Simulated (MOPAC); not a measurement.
# C3HF6O− (SMILES [O-]C(C(F)(F)F)C(F)(F)F): MNDOD

We compute a structure relaxation of C3HF6O−. 

Program for the calculation: MOPAC 23.2.5.

17 further runs of the same task are left out: 17 set aside as unsound or not needed.

## (1) The system as given

C3HF6O−: 11 atoms, total charge -1, spin state singlet. SMILES: `[O-]C(C(F)(F)F)C(F)(F)F`. All atoms were displaced at random from a relaxed shape. The run starts from this shape.

Bond lengths: O1–C2 1.303 Å, C2–C3 1.551 Å, C3–F4 1.336 Å, C3–F5 1.382 Å, C3–F6 1.332 Å, C2–C7 1.559 Å, C7–F8 1.353 Å, C7–F9 1.340 Å, C7–F10 1.352 Å, C2–H11 1.127 Å. Some angles: O1–C2–C3 112.2°, O1–C2–C7 113.0°, C3–C2–C7 109.4°, C2–C3–F4 109.9°, C2–C3–F5 114.9°, C2–C3–F6 114.4°, F4–C3–F5 105.0°, F4–C3–F6 106.5°, F5–C3–F6 105.4°, C2–C7–F8 108.8°.

## (2) A structure relaxation at MNDOD

The input, calc.mop:

```
MNDOD DISP GRADIENTS GNORM=0.01 BONDS CHARGE=-1 CYCLES=300 THREADS=1 AUX(PRECISION=6)
C3HF6O charge -1
[O-]C(C(F)(F)F)C(F)(F)F
O -1.468108 1 -1.040994 1 0.408555 1
C -0.409326 1 -0.535157 1 -0.158870 1
C -0.636991 1 0.925791 1 -0.627702 1
F -1.662098 1 0.974986 1 -1.483067 1
F 0.425339 1 1.489976 1 -1.308604 1
F -0.922192 1 1.780647 1 0.353354 1
C 0.854965 1 -0.595228 1 0.750574 1
F 1.105772 1 -1.887957 1 1.063151 1
F 0.729516 1 0.067619 1 1.908413 1
F 1.997801 1 -0.155176 1 0.177476 1
H -0.044527 1 -1.016268 1 -1.110732 1
```

Launch:

```bash
mopac calc.mop
```

calc.out:

```text
MOPAC v23.2.5
MNDOD CALCULATION RESULTS
[...]
 *  GNORM      - EXIT WHEN GRADIENT NORM DROPS BELOW 0.010
[...]
           Empirical Formula: C3 H O F6  =    11 atoms
      MOLECULAR POINT GROUP   :   Cs
[...]
 CYCLE:     1 TIME:   0.000 TIME LEFT:  2.00D  GRAD.:   158.611 HEAT: -372.1902
[...]
 CYCLE:    91 TIME:   0.004 TIME LEFT:  2.00D  GRAD.:     3.605 HEAT: -388.3807
[...]
     SCF FIELD WAS ACHIEVED
[...]
                              SUM =       -388.38065 KCAL/MOL = FINAL HEAT OF FORMATION
          TOTAL ENERGY            =      -3600.20855 EV
          ELECTRONIC ENERGY       =     -12267.98955 EV
          CORE-CORE REPULSION     =       8667.78100 EV
          COSMO AREA              =        145.76 SQUARE ANGSTROMS
          COSMO VOLUME            =        142.80 CUBIC ANGSTROMS
          GRADIENT NORM           =          3.60546          =       1.08709 PER ATOM
          IONIZATION POTENTIAL    =          5.513083 EV
          HOMO LUMO ENERGIES (EV) =         -5.513  6.124
          NO. OF FILLED LEVELS    =         31
          MOLECULAR WEIGHT        =        167.0307         POINT GROUP:  Cs
[...]
              NET ATOMIC CHARGES AND DIPOLE CONTRIBUTIONS
  ATOM NO.   TYPE          CHARGE      No. of ELECS.   s-Pop       p-Pop
    1          O          -0.551093        6.5511     1.89630     4.65479
    2          C           0.357448        3.6426     1.21404     2.42851
    3          C           0.415939        3.5841     1.27210     2.31196
    4          F          -0.264067        7.2641     1.89234     5.37173
    5          F          -0.270903        7.2709     1.89292     5.37798
    6          F          -0.255770        7.2558     1.89117     5.36460
    7          C           0.415958        3.5840     1.27197     2.31208
    8          F          -0.265340        7.2653     1.89248     5.37286
    9          F          -0.254679        7.2547     1.89103     5.36365
   10          F          -0.270580        7.2706     1.89286     5.37771
   11          H          -0.056914        1.0569     1.05691
 DIPOLE           X         Y         Z       TOTAL
 POINT-CHG.     1.510     0.485    -1.068     1.912
 HYBRID         0.776     0.679    -0.073     1.034
 SUM            2.286     1.164    -1.142     2.808
[...]
 * JOB ENDED NORMALLY *
[...]
```

Run time: 0.2 s. Hardware: 1 thread of Intel Xeon 6975P-C (Granite Rapids), shared host.

Steps, from the record of the run:

| step | energy from the first frame kept (eV) | largest force (eV/Å) |
| --- | --- | --- |
| 0 | 0.0000 | 4.2597 |
| 4 | -0.5969 | 1.8800 |
| 8 | -0.6671 | 1.0995 |
| 12 | -0.6982 | 0.3917 |
| 16 | -0.7009 | 0.0474 |
| 20 | -0.7021 | 0.0229 |
| 24 | -0.7023 | 0.0053 |
| 28 | -0.7024 | 0.0047 |
| 32 | -0.7024 | 0.0053 |
| 36 | -0.7024 | 0.0013 |
| 40 | -0.7024 | 0.0013 |
| 44 | -0.7024 | 0.0021 |
| 48 | -0.7024 | 0.0014 |
| 52 | -0.7024 | 0.0012 |
| 56 | -0.7024 | 0.0025 |
| 60 | -0.7019 | 0.0941 |
| 64 | -0.7024 | 0.0061 |
| 68 | -0.7021 | 0.0893 |
| 72 | -0.7023 | 0.0378 |
| 76 | -0.7024 | 0.0043 |
| 80 | -0.7024 | 0.0030 |
| 84 | -0.7023 | 0.0315 |
| 88 | -0.7021 | 0.1087 |
| 90 | -0.7021 | 0.0881 |

After the run. Bond lengths: O1–C2 1.256 Å, C2–C3 1.701 Å, C3–F4 1.361 Å, C3–F5 1.362 Å, C3–F6 1.357 Å, C2–C7 1.701 Å, C7–F8 1.362 Å, C7–F9 1.356 Å, C7–F10 1.362 Å, C2–H11 1.129 Å. Some angles: O1–C2–C3 111.9°, O1–C2–C7 111.9°, C3–C2–C7 108.8°, C2–C3–F4 111.0°, C2–C3–F5 114.4°, C2–C3–F6 115.0°, F4–C3–F5 104.6°, F4–C3–F6 105.5°, F5–C3–F6 105.4°, C2–C7–F8 110.9°.

## (3) Outcome

At MNDOD:

| quantity | value |
| --- | --- |
| total energy at the end | -132.30522 Eh |
| HOMO energy | -5.51 eV |
| LUMO energy | 6.12 eV |
| HOMO–LUMO gap | 11.64 eV |
| heat of formation | -388.4 kcal/mol |

At the final geometry: Bond lengths: O1–C2 1.256 Å, C2–C3 1.701 Å, C3–F4 1.361 Å, C3–F5 1.362 Å, C3–F6 1.357 Å, C2–C7 1.701 Å, C7–F8 1.362 Å, C7–F9 1.356 Å, C7–F10 1.362 Å, C2–H11 1.129 Å. Some angles: O1–C2–C3 111.9°, O1–C2–C7 111.9°, C3–C2–C7 108.8°, C2–C3–F4 111.0°, C2–C3–F5 114.4°, C2–C3–F6 115.0°, F4–C3–F5 104.6°, F4–C3–F6 105.5°, F5–C3–F6 105.4°, C2–C7–F8 110.9°. The optimisation stopped short of its gradient threshold. The optimisation took 90 steps and changed the energy by -0.702 eV.
